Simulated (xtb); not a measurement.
# GFN1-xTB run of CH6AuNO (SMILES C[O][Au-][NH3+])

Aim: the vertical singlet–triplet gap of CH6AuNO at GFN1-xTB, from 2 runs. 

The calculation is run with xtb 6.7.1.

18 further runs of the same task are left out: 18 set aside as unsound or not needed.

### 1 Starting point

CH6AuNO: 10 atoms, total charge 0, spin state singlet. As SMILES, `C[O][Au-][NH3+]`. Geometry: a GFN2-xTB relaxation, a rough one for these elements and not checked as a minimum. This is one conformer, not always the lowest.

Bond lengths: C1–O2 1.383 Å, O2–Au3 1.984 Å, Au3–N4 2.103 Å, C1–H5 1.102 Å, C1–H6 1.102 Å, C1–H7 1.098 Å, N4–H8 1.014 Å, N4–H9 1.013 Å, N4–H10 1.014 Å. Some angles: C1–O2–Au3 121.3°, O2–Au3–N4 176.6°, O2–C1–H5 112.9°, O2–C1–H6 112.9°, O2–C1–H7 108.0°, Au3–N4–H8 110.3°, Au3–N4–H9 110.8°, Au3–N4–H10 109.5°, H5–C1–H6 107.4°, H5–C1–H7 107.8°.

### 2 Energy and forces at GFN1-xTB

File .CHRG:

```
0
```

File .UHF:

```
0
```

File mol.xyz:

```xyz
10

C     -0.39174000     1.82673000    -1.49783000
O      0.69425000     1.21624000    -0.89830000
Au     0.46270000    -0.33886000     0.31170000
N      0.33977000    -1.98221000     1.61814000
H     -0.95416000     1.14698000    -2.15880000
H     -1.10631000     2.24362000    -0.76946000
H     -0.01734000     2.65676000    -2.11160000
H      0.27737000    -1.66457000     2.57876000
H     -0.47389000    -2.54852000     1.40812000
H      1.16934000    -2.55617000     1.51928000
```

On the command line:

```console
$ xtb mol.xyz --grad --gfn1 > xtb.out
```

Output:

```text
* xtb version 6.7.1
[...]
[WARNING] Please study the warnings concerning your input carefully
-1- prog_main_parseArguments: The use of '--gfn1' is discouraged, please use '--gfn 1' next time
########################################################################
[...]
          :  # basis functions                  34          :
[...]
          :  # electrons                        32          :
[...]
          :  Hamiltonian                  GFN1-xTB          :
[...]
          :  net charge                          0          :
          :  unpaired electrons                  0          :
[...]
   *** convergence criteria satisfied after 10 iterations ***
[...]
         ::                     SUMMARY                     ::
         :::::::::::::::::::::::::::::::::::::::::::::::::::::
         :: total energy             -17.206941241518 Eh    ::
         :: gradient norm              0.023999581574 Eh/a0 ::
         :: HOMO-LUMO gap              4.866786021352 eV    ::
         ::.................................................::
         :: SCC energy               -17.316023035424 Eh    ::
         :: -> electrostatic           0.111154727553 Eh    ::
         :: repulsion energy           0.111603302809 Eh    ::
         :: dispersion energy         -0.002521508903 Eh    ::
         :: halogen bond corr.         0.000000000000 Eh    ::
         :: add. restraining           0.000000000000 Eh    ::
         :: total charge              -0.000000000000 e     ::
         :::::::::::::::::::::::::::::::::::::::::::::::::::::
[...]
        16        2.0000           -0.3772905             -10.2666 (HOMO)
        17                         -0.1984394              -5.3998 (LUMO)
[...]
     #   Z sym  total        # sym  WBO       # sym  WBO       # sym  WBO
 ---------------------------------------------------------------------------
     1   6      3.947 --     2      0.997     6      0.984     5      0.984
                             7      0.973
     2   8      1.987 --     1      0.997     3      0.890
     3  79      1.238 --     2      0.890     4      0.319
     4   7      3.228 --    10      0.957     8      0.956     9      0.956
                             3      0.319
     5   1      1.017 --     1      0.984
     6   1      1.017 --     1      0.984
     7   1      1.022 --     1      0.973
     8   1      0.963 --     4      0.956
     9   1      0.963 --     4      0.956
    10   1      0.963 --     4      0.957
 ---------------------------------------------------------------------------
[...]
          | TOTAL ENERGY              -17.206941241518 Eh   |
          | GRADIENT NORM               0.023999581574 Eh/α |
          | HOMO-LUMO GAP               4.866786021352 eV   |
           -------------------------------------------------
[...]
```

Standard error:

```text
normal termination of xtb
```

Wall time 0.021 s (1 thread of Arm Neoverse V2, shared host).

### 3 The triplet at the same level

.CHRG is that of step 2.

File .UHF:

```
2
```

File start.xyz:

```xyz
10

C     -0.39174000     1.82673000    -1.49783000
O      0.69425000     1.21624000    -0.89830000
Au     0.46270000    -0.33886000     0.31170000
N      0.33977000    -1.98221000     1.61814000
H     -0.95416000     1.14698000    -2.15880000
H     -1.10631000     2.24362000    -0.76946000
H     -0.01734000     2.65676000    -2.11160000
H      0.27737000    -1.66457000     2.57876000
H     -0.47389000    -2.54852000     1.40812000
H      1.16934000    -2.55617000     1.51928000
```

On the command line:

```console
$ xtb start.xyz --grad --gfn1 > run.log
```

Output:

```text
* xtb version 6.7.1
[...]
[WARNING] Please study the warnings concerning your input carefully
-1- prog_main_parseArguments: The use of '--gfn1' is discouraged, please use '--gfn 1' next time
########################################################################
[...]
          :  # basis functions                  34          :
[...]
          :  # electrons                        32          :
[...]
          :  Hamiltonian                  GFN1-xTB          :
[...]
          :  net charge                          0          :
          :  unpaired electrons                  2          :
[...]
   *** convergence criteria satisfied after 18 iterations ***
[...]
         ::                     SUMMARY                     ::
         :::::::::::::::::::::::::::::::::::::::::::::::::::::
         :: total energy             -17.024332361519 Eh    ::
         :: gradient norm              0.019627124050 Eh/a0 ::
         :: HOMO-LUMO gap              0.079462717205 eV    ::
         ::.................................................::
         :: SCC energy               -17.133414155425 Eh    ::
         :: -> electrostatic           0.097225210369 Eh    ::
         :: repulsion energy           0.111603302809 Eh    ::
         :: dispersion energy         -0.002521508903 Eh    ::
         :: halogen bond corr.         0.000000000000 Eh    ::
         :: add. restraining           0.000000000000 Eh    ::
         :: total charge              -0.000000000334 e     ::
         :::::::::::::::::::::::::::::::::::::::::::::::::::::
[...]
        17        0.8116           -0.1881551              -5.1200 (HOMO)
        18        0.1661           -0.1852349              -5.0405 (LUMO)
[...]
     #   Z sym  total        # sym  WBO       # sym  WBO       # sym  WBO
 ---------------------------------------------------------------------------
     1   6      3.942 --     2      1.015     5      0.973     6      0.973
                             7      0.945
     2   8      1.982 --     1      1.015     3      0.859
     3  79      1.431 --     2      0.859     4      0.337
     4   7      3.247 --     8      0.956    10      0.955     9      0.949
                             3      0.337
     5   1      1.034 --     1      0.973
     6   1      1.033 --     1      0.973
     7   1      1.018 --     1      0.945
     8   1      0.967 --     4      0.956
     9   1      1.023 --     4      0.949
    10   1      1.000 --     4      0.955
 ---------------------------------------------------------------------------
[...]
          | TOTAL ENERGY              -17.024332361519 Eh   |
          | GRADIENT NORM               0.019627124050 Eh/α |
          | HOMO-LUMO GAP               0.079462717205 eV   |
           -------------------------------------------------
[...]
```

Standard error:

```text
normal termination of xtb
```

Run time: 0.021 s. Hardware: 1 thread of Arm Neoverse V2, shared host.

### 4 Results

At GFN1-xTB:

```
                                        quantity         value
                           singlet: total energy  -17.20694 Eh
                          singlet: dipole moment        8.63 D
                            singlet: HOMO energy     -10.27 eV
                            singlet: LUMO energy      -5.40 eV
                          singlet: HOMO–LUMO gap       4.87 eV
                      singlet: dispersion energy  -6.62 kJ/mol
               singlet: largest force on an atom    0.825 eV/Å
                           triplet: total energy  -17.02433 Eh
                          triplet: dipole moment        6.72 D
            triplet: HOMO energy (partly filled)      -5.12 eV
                            triplet: LUMO energy      -5.04 eV
                      triplet: dispersion energy  -6.62 kJ/mol
               triplet: largest force on an atom    0.451 eV/Å
vertical energy of the triplet above the singlet      4.969 eV
```

What this shows: The method runs without spin polarisation, so open shells lack the exchange term that lowers high spin: such gaps come out too high and can have the wrong sign. The largest force (singlet) is 0.82 eV/Å: the shape isn't a stationary point for this species at this level. At this shape the triplet lies 4.97 eV (479 kJ/mol) above the singlet.
